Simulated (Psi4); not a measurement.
# SiCNCl2F (SMILES N#C[Si](F)(Cl)Cl) at BHLYP/cc-pVDZ, part 2 of 2

Psi4 1.11. The steps go on from the part before.

## 3. The distorted shape: energy and forces at BHLYP/cc-pVDZ

ccl2fnsi.xyz reads:

```xyz
6
CCl2FNSi
N      1.108776    -2.134420     2.364648
C      0.279276    -1.536720     1.836348
Si    -1.025724    -0.563120     1.001048
F     -2.115324    -1.575320     0.491648
Cl     0.422900     1.177100    -1.812500
Cl    -1.846924     0.701280     2.324748
```

calc.py reads:

```python
import psi4

psi4.set_memory(2200000000)
psi4.set_num_threads(1)
psi4.core.set_output_file('output.dat', False)

with open('ccl2fnsi.xyz') as f:
    atoms = ''.join(f.readlines()[2:])
molecule = psi4.geometry('0 1\n' + atoms + 'symmetry c1')

psi4.set_options({
    'basis': 'cc-pVDZ',
    'puream': True,
    'e_convergence': 1e-09,
    'd_convergence': 1e-08,
    'scf_type': 'pk',
    'dft_radial_points': 99,
    'dft_spherical_points': 590,
})

E = psi4.gradient("bhhlyp")
print('gradient / Eh bohr^-1')
print(E.np.round(6))
```

Started as:

```console
$ python calc.py
```

output.dat:

```text
gradient() will perform analytic gradient computation.

   => Loading Basis Set <=

    Name: CC-PVDZ
    Role: ORBITAL
    Keyword: BASIS

         ---------------------------------------------------------
                                   SCF
                              RKS Reference
                        1 Threads,   2098 MiB Core
         ---------------------------------------------------------

  ==> Geometry <==

    Molecular point group: c1
    Full point group: C1

    Geometry (in Angstrom), charge = 0, multiplicity = 1:

       Center              X                  Y                   Z               Mass
    ------------   -----------------  -----------------  -----------------  -----------------
         N            1.807110742712    -1.936211279924     1.592110769728    14.003074004430
         C            0.977610742712    -1.338511279924     1.063810769728    12.000000000000
         SI          -0.327389257288    -0.364911279924     0.228510769728    27.976926534650
         F           -1.416989257288    -1.377111279924    -0.280889230272    18.998403162730
         CL           1.121234742712     1.375308720076    -2.585037230272    34.968852682000
         CL          -1.148589257288     0.899488720076     1.552210769728    34.968852682000

  Running in c1 symmetry.

  Rotational constants: A =      0.05717  B =      0.02992  C =      0.02497 [cm^-1]
  Rotational constants: A =   1714.02419  B =    897.10732  C =    748.72960 [MHz]
  Nuclear repulsion =  354.778716981974128

  Charge       = 0
  Multiplicity = 1
  Electrons    = 70
  Nalpha       = 35
  Nbeta        = 35

  ==> Algorithm <==

  SCF Algorithm Type is PK.
  DIIS enabled.
  MOM disabled.
  Fractional occupation disabled.
  Guess Type is SAD.
  Energy threshold   = 1.00e-09
  Density threshold  = 1.00e-08
  Integral threshold = 1.00e-12

  ==> Primary Basis <==

  Basis Set: CC-PVDZ
    Blend: CC-PVDZ
    Number of shells: 42
    Number of basis functions: 96
    Number of Cartesian functions: 102
    Spherical Harmonics?: true
    Max angular momentum: 2

  ==> DFT Potential <==

   => LibXC <=

    Version 7.1.2

   => Composite Functional: BHANDHLYP <=

    BHandHLYP Hyb-GGA Exchange-Correlation Functional

    Defined through Gaussian implementation.

    Deriv               =              1
    GGA                 =           TRUE
    Meta                =          FALSE

    Exchange Hybrid     =           TRUE
    MP2 Hybrid          =          FALSE

   => Exchange Functionals <=

    0.5000         Becke 88

   => Exact (HF) Exchange <=

    0.5000               HF

   => Correlation Functionals <=

    1.0000   Lee, Yang & Parr

   => LibXC Density Thresholds  <==

    XC_HYB_GGA_XC_BHANDHLYP:  1.00E-15

   => Molecular Quadrature <=

    Radial Scheme          =       TREUTLER
    Pruning Scheme         =           NONE
    Nuclear Scheme         =       TREUTLER

    Blocking Scheme        =         OCTREE
    BS radius alpha        =              1
    Pruning alpha          =              1
    Radial Points          =             99
    Spherical Points       =            590
    Total Points           =         330267
    Total Blocks           =           2466
    Max Points             =            256
    Max Functions          =             96
    Weights Tolerance      =       1.00E-15

  ==> Integral Setup <==

  Using in-core PK algorithm.
   Calculation information:
      Number of atoms:                   6
      Number of AO shells:              42
      Number of primitives:            216
      Number of atomic orbitals:       102
      Number of basis functions:        96

      Integral cutoff                 1.00e-12
      Number of threads:                 1

  Performing in-core PK
  Using 21682992 doubles for integral storage.
  We computed 301722 shell quartets total.
  Whereas there are 408156 unique shell quartets.

  ==> DiskJK: Disk-Based J/K Matrices <==

    J tasked:                  Yes
    K tasked:                  Yes
    wK tasked:                  No
    Memory [MiB]:              932
    Schwarz Cutoff:          1E-12

  Cached 100.0% of DFT collocation blocks in 0.626 [GiB].

  Minimum eigenvalue in the overlap matrix is 6.3989953597E-03.
  Reciprocal condition number of the overlap matrix is 1.7632772380E-03.
    Using symmetric orthogonalization.

  ==> Pre-Iterations <==

  SCF Guess: Superposition of Atomic Densities via on-the-fly atomic UHF (no occupation information).

   -------------------------
    Irrep   Nso     Nmo
   -------------------------
     A         96      96
   -------------------------
    Total      96      96
   -------------------------

  ==> Iterations <==

                        Total Energy        Delta E     RMS |[F,P]|

   @RKS iter SAD: -1401.58996247228924   -1.40159e+03   0.00000e+00
   @RKS iter   1: -1402.24701145908034   -6.57049e-01   6.24741e-03 DIIS/ADIIS
   @RKS iter   2: -1401.21448094363450    1.03253e+00   1.29421e-02 DIIS/ADIIS
   @RKS iter   3: -1402.43219865685342   -1.21772e+00   2.48212e-03 DIIS/ADIIS
   @RKS iter   4: -1402.47254916546376   -4.03505e-02   1.82265e-03 DIIS/ADIIS
   @RKS iter   5: -1402.49198943461124   -1.94403e-02   5.36064e-04 DIIS/ADIIS
   @RKS iter   6: -1402.49281811490346   -8.28680e-04   3.95883e-04 DIIS/ADIIS
   @RKS iter   7: -1402.49411599178211   -1.29788e-03   9.02362e-05 DIIS
   @RKS iter   8: -1402.49421548666578   -9.94949e-05   3.04040e-05 DIIS
   @RKS iter   9: -1402.49425446020928   -3.89735e-05   1.87670e-05 DIIS
   @RKS iter  10: -1402.49429187983242   -3.74196e-05   9.25295e-06 DIIS
   @RKS iter  11: -1402.49429960085445   -7.72102e-06   2.69389e-06 DIIS
   @RKS iter  12: -1402.49429999822814   -3.97374e-07   9.34456e-07 DIIS
   @RKS iter  13: -1402.49430002170971   -2.34816e-08   1.90883e-07 DIIS
   @RKS iter  14: -1402.49430002262216   -9.12451e-10   3.77565e-08 DIIS
   @RKS iter  15: -1402.49430002264535   -2.31921e-11   1.80520e-08 DIIS
   @RKS iter  16: -1402.49430002264558   -2.27374e-13   7.30219e-09 DIIS
  Energy and wave function converged.

  ==> Post-Iterations <==

   Electrons on quadrature grid:
      Ntotal   =   70.0000001942 ; deviation = 1.942e-07

    Orbital Energies [Eh]
    ---------------------

    Doubly Occupied:

       1A   -102.895296     2A   -102.777658     3A    -67.392992
       4A    -25.409117     5A    -14.898805     6A    -10.690870
       7A     -9.974948     8A     -9.848556     9A     -7.624553
      10A     -7.619119    11A     -7.618720    12A     -7.500090
      13A     -7.492445    14A     -7.492441    15A     -5.833115
      16A     -4.098013    17A     -4.097521    18A     -4.095756
      19A     -1.451371    20A     -1.104107    21A     -1.035998
      22A     -0.850931    23A     -0.763499    24A     -0.671645
      25A     -0.630203    26A     -0.621170    27A     -0.565612
      28A     -0.507257    29A     -0.493627    30A     -0.483665
      31A     -0.468473    32A     -0.461444    33A     -0.337495
      34A     -0.337461    35A     -0.335814

    Virtual:

      36A     -0.188913    37A     -0.044089    38A     -0.029608
      39A      0.076832    40A      0.102945    41A      0.109832
      42A      0.143025    43A      0.224259    44A      0.284934
      45A      0.299796    46A      0.375450    47A      0.386486
      48A      0.407841    49A      0.464641    50A      0.484704
      51A      0.523172    52A      0.552516    53A      0.587226
      54A      0.607458    55A      0.634172    56A      0.665115
      57A      0.673212    58A      0.686008    59A      0.692752
      60A      0.718699    61A      0.744908    62A      0.769383
      63A      0.800341    64A      0.834285    65A      0.851818
      66A      0.860411    67A      0.864531    68A      0.870227
      69A      0.870256    70A      0.878058    71A      0.883490
      72A      0.901114    73A      0.916085    74A      0.950712
      75A      1.141031    76A      1.148755    77A      1.149896
      78A      1.264698    79A      1.313073    80A      1.327941
      81A      1.385768    82A      1.438185    83A      1.460490
      84A      1.572184    85A      1.938887    86A      1.939477
      87A      2.296790    88A      2.485107    89A      2.493531
      90A      2.548870    91A      2.909972    92A      3.619632
      93A      3.623292    94A      3.678305    95A      3.702903
      96A      3.920353

    Final Occupation by Irrep:
              A
    DOCC [    35 ]
    NA   [    35 ]
    NB   [    35 ]

  @RKS Final Energy: -1402.49430002264558

   => Energetics <=

    Nuclear Repulsion Energy =            354.7787169819741280
    One-Electron Energy =               -2640.7600235015129329
    Two-Electron Energy =                 934.9325400367789598
    DFT Exchange-Correlation Energy =     -51.4455335398857656
    Empirical Dispersion Energy =           0.0000000000000000
    VV10 Nonlocal Energy =                  0.0000000000000000
    Total Energy =                      -1402.4943000226458025

Computation Completed

Properties will be evaluated at   0.000000,   0.000000,   0.000000 [a0]

Properties computed using the SCF density matrix

 Multipole Moments:

 ------------------------------------------------------------------------------------
     Multipole            Electronic (a.u.)      Nuclear  (a.u.)        Total (a.u.)
 ------------------------------------------------------------------------------------

 L = 1.  Multiply by 2.5417464519 to convert [e a0] to [Debye]
 Dipole X            :         -2.5355643            1.3493778           -1.1861865
 Dipole Y            :          0.4209788           -0.7856529           -0.3646741
 Dipole Z            :          0.2970570            1.2108191            1.5078761
 Magnitude           :                                                    1.9528737

 ------------------------------------------------------------------------------------

	total time  =         30 seconds =       0.50 minutes

         ------------------------------------------------------------
                                   SCF GRAD
         ------------------------------------------------------------

  ==> Geometry <==

    Molecular point group: c1
    Full point group: C1

    Geometry (in Angstrom), charge = 0, multiplicity = 1:

       Center              X                  Y                   Z               Mass
    ------------   -----------------  -----------------  -----------------  -----------------
         N            1.807110742712    -1.936211279924     1.592110769728    14.003074004430
         C            0.977610742712    -1.338511279924     1.063810769728    12.000000000000
         SI          -0.327389257288    -0.364911279924     0.228510769728    27.976926534650
         F           -1.416989257288    -1.377111279924    -0.280889230272    18.998403162730
         CL           1.121234742712     1.375308720076    -2.585037230272    34.968852682000
         CL          -1.148589257288     0.899488720076     1.552210769728    34.968852682000

  Nuclear repulsion =  354.778716981974128

  ==> Basis Set <==

  Basis Set: CC-PVDZ
    Blend: CC-PVDZ
    Number of shells: 42
    Number of basis functions: 96
    Number of Cartesian functions: 102
    Spherical Harmonics?: true
    Max angular momentum: 2

  ==> DirectJKGrad: Integral-Direct SCF Gradients <==

    Gradient:                    1
    J tasked:                  Yes
    K tasked:                  Yes
    wK tasked:                  No
    Integrals threads:           1
    Schwarz Cutoff:          1E-12

  ==> DFT Potential <==

   => LibXC <=

    Version 7.1.2

   => Composite Functional: BHANDHLYP <=

    BHandHLYP Hyb-GGA Exchange-Correlation Functional

    Defined through Gaussian implementation.

    Deriv               =              1
    GGA                 =           TRUE
    Meta                =          FALSE

    Exchange Hybrid     =           TRUE
    MP2 Hybrid          =          FALSE

   => Exchange Functionals <=

    0.5000         Becke 88

   => Exact (HF) Exchange <=

    0.5000               HF

   => Correlation Functionals <=

    1.0000   Lee, Yang & Parr

   => LibXC Density Thresholds  <==

    XC_HYB_GGA_XC_BHANDHLYP:  1.00E-15

   => Molecular Quadrature <=

    Radial Scheme          =       TREUTLER
    Pruning Scheme         =           NONE
    Nuclear Scheme         =       TREUTLER

    Blocking Scheme        =         OCTREE
    BS radius alpha        =              1
    Pruning alpha          =              1
    Radial Points          =             99
    Spherical Points       =            590
    Total Points           =         330267
    Total Blocks           =           2466
    Max Points             =            256
    Max Functions          =             96
    Weights Tolerance      =       1.00E-15

  -Total Gradient:
     Atom            X                  Y                   Z
    ------   -----------------  -----------------  -----------------
       1        0.001767183440    -0.001027352650     0.000691196645
       2       -0.005793798315    -0.002312076875     0.006580057987
       3       -0.027498177599    -0.022267148266     0.003004956549
       4        0.016052460625     0.013912140794     0.017343561969
       5        0.016181529201     0.019312834213    -0.031240811924
       6       -0.000711435651    -0.007610971134     0.003618797606

	total time  =         43 seconds =       0.72 minutes
```

The script printed:

```text
gradient / Eh bohr^-1
[[ 0.001767 -0.001027  0.000691]
 [-0.005794 -0.002312  0.00658 ]
 [-0.027498 -0.022267  0.003005]
 [ 0.016052  0.013912  0.017344]
 [ 0.016182  0.019313 -0.031241]
 [-0.000711 -0.007611  0.003619]]
```

It took 74 s on 1 thread of AMD EPYC 7R43 (Zen 3), shared host; peak memory 1.1 GiB.

## 4. Outcome

What follows sums up all 2 parts.

At BHLYP/cc-pVDZ:

```
                                                           quantity           value
                                          first shape: total energy  -1402.66707 Eh
                                         first shape: dipole moment          2.07 D
                                           first shape: HOMO energy       -11.36 eV
                                           first shape: LUMO energy        -0.12 eV
                                         first shape: HOMO–LUMO gap        11.24 eV
                                      distorted shape: total energy  -1402.49430 Eh
                                     distorted shape: dipole moment          4.96 D
                                       distorted shape: HOMO energy        -9.14 eV
                                       distorted shape: LUMO energy        -5.14 eV
                                     distorted shape: HOMO–LUMO gap         4.00 eV
                          distorted shape: largest force on an atom      2.064 eV/Å
energy change with the Si3–Cl5 bond stretched from 2.006 to 3.611 Å        4.701 eV
```

In words: One bond (distorted shape) is far stretched, which a spin-restricted single reference describes badly; a broken-symmetry solution may lie lower. With the Si3–Cl5 bond stretched from 2.006 to 3.611 Å the energy rises by 4.70 eV (454 kJ/mol). The first shape isn't relaxed at this level, so the change isn't measured from a minimum. A restricted reference can't describe the breaking bond well at this length. With no_com the log's rotational constants are taken about the origin, not the centre of mass, so they aren't the molecule's.
